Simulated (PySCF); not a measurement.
# diboron tetrafluoride (B2F4): spin-spin couplings at several levels of theory, part 2 of 2

PySCF 2.14.0. Atoms count from 0.

### Step 10. Spin-spin couplings: B3LYP/pcJ-0

Job settings and geometry (Å):

```
{"job": {"kind": "j", "xc": "B3LYP", "basis": "pcJ-0"}, "charge": 0, "multiplicity": 1}
F     -0.698876    -1.502221     0.964731
B     -0.713983    -0.442346     0.180954
F     -1.885111    -0.082314    -0.305059
B      0.722786     0.431652    -0.193237
F      1.145622     1.428317     0.558995
F      1.451284     0.137649    -1.251313
```

With the program's defaults for keys left out, this is: B3LYP/pcJ-0 indirect spin-spin coupling, non-relativistic, gas phase.

What it wrote:

```text
coarse grid: 6520 points
cycle   1  E = -448.3663775953  dE =  2.629e-01  |g| = 9.313e-01  |ddm| = 3.039e+00
cycle   2  E = -448.1858588622  dE =  1.805e-01  |g| = 1.459e+00  |ddm| = 1.505e+00
cycle   3  E = -448.5187614810  dE = -3.329e-01  |g| = 1.798e-02  |ddm| = 8.904e-01
cycle   4  E = -448.5187969857  dE = -3.550e-05  |g| = 4.205e-03  |ddm| = 1.079e-02
cycle   5  E = -448.5188003355  dE = -3.350e-06  |g| = 1.864e-03  |ddm| = 4.174e-03
final grid: 68832 points
cycle   6  E = -448.4012003696  dE = -1.251e-04  |g| = 8.874e-03  |ddm| = 8.632e-03
cycle   7  E = -448.4011906069  dE =  9.763e-06  |g| = 1.147e-02  |ddm| = 1.013e-02
cycle   8  E = -448.4012092812  dE = -1.867e-05  |g| = 9.797e-04  |ddm| = 6.633e-03
cycle   9  E = -448.4012093881  dE = -1.068e-07  |g| = 5.256e-04  |ddm| = 7.375e-04
cycle  10  E = -448.4012094282  dE = -4.011e-08  |g| = 3.055e-05  |ddm| = 2.971e-04
cycle  11  E = -448.4012094284  dE = -2.013e-10  |g| = 2.235e-06  |ddm| = 2.917e-05
converged SCF energy = -448.4012094284

Indirect spin-spin couplings (Hz)
  i      j    bonds     total        FC       PSO       DSO        SD
  0 F    1 B    1   -292.978  -225.704   -68.217     1.096    -0.153
  0 F    2 F    2   -426.458   -28.788  -407.568    -0.771    10.669
  0 F    3 B    2     40.770    37.240     1.950     0.210     1.370
  0 F    4 F    3     47.121    41.240    12.000    -0.477    -5.642
  0 F    5 F    3     46.169    39.500    13.028    -0.495    -5.864
  1 B    2 F    1   -292.869  -225.500   -68.306     1.097    -0.160
  1 B    3 B    1    139.673   138.745    -0.075     0.566     0.438
  1 B    4 F    2     40.834    37.308     1.953     0.210     1.362
  1 B    5 F    2     41.059    37.557     1.960     0.213     1.329
  2 F    3 B    2     40.993    37.501     1.958     0.213     1.321
  2 F    4 F    3     46.137    39.569    13.020    -0.493    -5.959
  2 F    5 F    3     47.164    41.541    12.222    -0.470    -6.129
  3 B    4 F    1   -293.113  -225.855   -68.200     1.097    -0.153
  3 B    5 F    1   -292.724  -225.341   -68.317     1.096    -0.162
  4 F    5 F    2   -426.288   -28.791  -407.383    -0.772    10.658
```

Run time: 5.8 s. Hardware: 1 thread of Arm Neoverse V1, shared host; peak memory 0.45 GiB.

In short: J(F0,F2) -426.4 Hz, J(F0,B1) -292.9 Hz, J(B1,B3) 139.7 Hz (means over like pairs).

### Step 11. Indirect couplings: B3LYP/pcJ-2

Settings changed since step 10:

```diff
@@ -1,2 +1,2 @@
-{"job": {"kind": "j", "xc": "B3LYP", "basis": "pcJ-0"}, "charge": 0, "multiplicity": 1}
+{"job": {"kind": "j", "xc": "B3LYP", "basis": "pcJ-2"}, "charge": 0, "multiplicity": 1}
 F     -0.698876    -1.502221     0.964731
```

Level: B3LYP/pcJ-2 indirect spin-spin coupling, non-relativistic, gas phase.

What it wrote:

```text
coarse grid: 6520 points
cycle   1  E = -449.4010395494  dE =  6.920e-01  |g| = 9.468e-01  |ddm| = 1.754e+00
cycle   2  E = -449.1549594698  dE =  2.461e-01  |g| = 1.634e+00  |ddm| = 8.115e-01
cycle   3  E = -449.5332418133  dE = -3.783e-01  |g| = 1.853e-02  |ddm| = 5.014e-01
cycle   4  E = -449.5333000029  dE = -5.819e-05  |g| = 7.902e-03  |ddm| = 1.671e-02
cycle   5  E = -449.5333128318  dE = -1.283e-05  |g| = 1.240e-03  |ddm| = 4.751e-03
cycle   6  E = -449.5333130083  dE = -1.765e-07  |g| = 6.446e-04  |ddm| = 7.100e-04
final grid: 68832 points
cycle   7  E = -449.5250099122  dE = -2.564e-04  |g| = 4.511e-03  |ddm| = 4.523e-02
cycle   8  E = -449.5250081363  dE =  1.776e-06  |g| = 5.206e-03  |ddm| = 2.860e-03
cycle   9  E = -449.5250116415  dE = -3.505e-06  |g| = 1.031e-03  |ddm| = 1.812e-03
cycle  10  E = -449.5250117847  dE = -1.432e-07  |g| = 1.243e-04  |ddm| = 3.244e-04
cycle  11  E = -449.5250117862  dE = -1.449e-09  |g| = 7.030e-05  |ddm| = 5.779e-05
cycle  12  E = -449.5250117868  dE = -6.781e-10  |g| = 4.935e-06  |ddm| = 2.217e-05
converged SCF energy = -449.5250117868

Indirect spin-spin couplings (Hz)
  i      j    bonds     total        FC       PSO       DSO        SD
  0 F    1 B    1   -165.604  -105.745   -60.150     0.825    -0.534
  0 F    2 F    2   -253.049    29.841  -287.067    -1.148     5.325
  0 F    3 B    2     80.484    77.650     1.492     0.172     1.170
  0 F    4 F    3     23.427    19.555     9.941    -0.605    -5.465
  0 F    5 F    3     25.014    20.531    10.649    -0.623    -5.543
  1 B    2 F    1   -165.748  -105.820   -60.214     0.826    -0.541
  1 B    3 B    1    159.578   158.612    -0.252     0.572     0.647
  1 B    4 F    2     80.532    77.709     1.493     0.172     1.158
  1 B    5 F    2     80.694    77.901     1.501     0.175     1.117
  2 F    3 B    2     80.543    77.766     1.497     0.175     1.106
  2 F    4 F    3     24.749    20.408    10.611    -0.621    -5.649
  2 F    5 F    3     22.886    19.395    10.019    -0.598    -5.931
  3 B    4 F    1   -165.774  -105.936   -60.133     0.826    -0.532
  3 B    5 F    1   -165.378  -105.431   -60.229     0.825    -0.543
  4 F    5 F    2   -252.950    29.823  -286.942    -1.149     5.318
```

Run time: 46 s. Hardware: 1 thread of Arm Neoverse V1, shared host; peak memory 1 GiB.

Key values: J(F0,F2) -253.0 Hz, J(F0,B1) -165.6 Hz, J(B1,B3) 159.6 Hz (means over like pairs).

### Step 12. Indirect couplings: B3LYP/aug-cc-pVTZ-J

Settings changed since step 11:

```diff
@@ -1,2 +1,2 @@
-{"job": {"kind": "j", "xc": "B3LYP", "basis": "pcJ-2"}, "charge": 0, "multiplicity": 1}
+{"job": {"kind": "j", "xc": "B3LYP", "basis": "aug-cc-pVTZ-J"}, "charge": 0, "multiplicity": 1}
 F     -0.698876    -1.502221     0.964731
```

Level: B3LYP/aug-cc-pVTZ-J indirect spin-spin coupling, non-relativistic, gas phase.

What it wrote:

```text
coarse grid: 6520 points
cycle   1  E = -449.3791610686  dE =  6.934e-01  |g| = 9.312e-01  |ddm| = 4.801e+00
cycle   2  E = -449.1382148504  dE =  2.409e-01  |g| = 1.614e+00  |ddm| = 2.391e+00
cycle   3  E = -449.5079045236  dE = -3.697e-01  |g| = 1.789e-02  |ddm| = 1.482e+00
cycle   4  E = -449.5079576227  dE = -5.310e-05  |g| = 7.757e-03  |ddm| = 4.865e-02
cycle   5  E = -449.5079695481  dE = -1.193e-05  |g| = 1.270e-03  |ddm| = 1.379e-02
cycle   6  E = -449.5079696853  dE = -1.373e-07  |g| = 8.408e-04  |ddm| = 1.891e-03
final grid: 68832 points
cycle   7  E = -449.5008287089  dE = -2.981e-04  |g| = 3.762e-03  |ddm| = 1.030e-01
cycle   8  E = -449.5008284192  dE =  2.897e-07  |g| = 3.072e-03  |ddm| = 6.164e-03
cycle   9  E = -449.5008294276  dE = -1.008e-06  |g| = 1.505e-03  |ddm| = 4.083e-03
cycle  10  E = -449.5008297320  dE = -3.044e-07  |g| = 1.187e-04  |ddm| = 1.164e-03
cycle  11  E = -449.5008297333  dE = -1.343e-09  |g| = 7.665e-05  |ddm| = 1.914e-04
cycle  12  E = -449.5008297341  dE = -7.934e-10  |g| = 8.858e-06  |ddm| = 6.011e-05
converged SCF energy = -449.5008297341

Indirect spin-spin couplings (Hz)
  i      j    bonds     total        FC       PSO       DSO        SD
  0 F    1 B    1   -165.556  -108.353   -57.415     0.857    -0.645
  0 F    2 F    2   -236.077    30.758  -270.835    -1.106     5.106
  0 F    3 B    2     81.811    79.220     1.349     0.174     1.068
  0 F    4 F    3     23.968    20.312     9.160    -0.591    -4.913
  0 F    5 F    3     25.531    21.327     9.802    -0.609    -4.989
  1 B    2 F    1   -165.701  -108.432   -57.475     0.857    -0.651
  1 B    3 B    1    162.586   161.691    -0.256     0.568     0.583
  1 B    4 F    2     81.868    79.287     1.350     0.175     1.057
  1 B    5 F    2     82.027    79.471     1.357     0.178     1.021
  2 F    3 B    2     81.882    79.341     1.353     0.178     1.010
  2 F    4 F    3     25.270    21.195     9.766    -0.607    -5.084
  2 F    5 F    3     23.470    20.157     9.231    -0.584    -5.334
  3 B    4 F    1   -165.746  -108.562   -57.399     0.857    -0.643
  3 B    5 F    1   -165.306  -108.020   -57.490     0.857    -0.653
  4 F    5 F    2   -235.997    30.733  -270.720    -1.107     5.097
```

It took 39 s on 1 thread of Arm Neoverse V1, shared host; peak memory 0.86 GiB.

This run: J(F0,F2) -236.0 Hz, J(F0,B1) -165.6 Hz, J(B1,B3) 162.6 Hz (means over like pairs).

### Step 13. Comparing the runs: spin-spin couplings

Couplings (Hz), each a mean over the pairs like the one named, with basis size and wall time:

```tsv
run	F0–F2	F0–B1	B1–B3	F0–B3	F0–F4	functions	time
LDA/pcJ-1	-402.1	-220.7	135.3	74.7	27.4	162	7 s
PBE/pcJ-1	-345.3	-218.5	156.9	82.6	30.4	162	13 s
KT2/pcJ-1	-371.3	-247.5	141.3	74.1	28.0	162	13 s
PBE0/pcJ-1	-245.6	-176.3	160.7	80.0	25.6	162	16 s
B97-2/pcJ-1	-263.8	-172.4	165.0	77.7	23.7	162	16 s
CAM-B3LYP/pcJ-1	-248.6	-168.5	162.7	81.9	25.2	162	20 s
BHandHLYP/pcJ-1	-143.4	-125.9	171.6	82.4	23.9	162	17 s
B3LYP/pcJ-0	-426.4	-292.9	139.7	40.9	46.6	78	5.8 s
B3LYP/pcJ-2	-253.0	-165.6	159.6	80.6	24.0	306	46 s
B3LYP/aug-cc-pVTZ-J	-236.0	-165.6	162.6	81.9	24.6	276	39 s
```

### Step 14. Results

The summary covers parts 1 to 2.

| quantity | value |
| --- | --- |
| point group | D2d |
| rotational constants (main isotopes) | 5.28, 2.05, 2.03 GHz |
| largest coupling of the table (LDA/pcJ-1) | ²J(F,F) F0–F2, -402.1 Hz |
| range of J(F0,F2), mean over like pairs | -426.4 to -143.4 Hz |

In words: Single values in the summary come from the first run of each kind that ended normally (LDA/pcJ-1), which need not be the best level. The optimisation took 7 steps and gained 0.074 eV; among the close pairs (by a distance rule), B1–B3 changed most, from 1.757 to 1.723 Å. In the run at LDA/pcJ-1, the largest coupling of the table is F0–F2 (mean over like pairs), -402.1 Hz, of which the Fermi-contact term gives -52.0 Hz. Density functionals describe couplings to fluorine poorly, F–F couplings above all, so those rows are rough. The coupling F0–F2, as a mean over pairs of its kind, runs from -426.4 Hz (B3LYP/pcJ-0) to -143.4 Hz (BHandHLYP/pcJ-1).
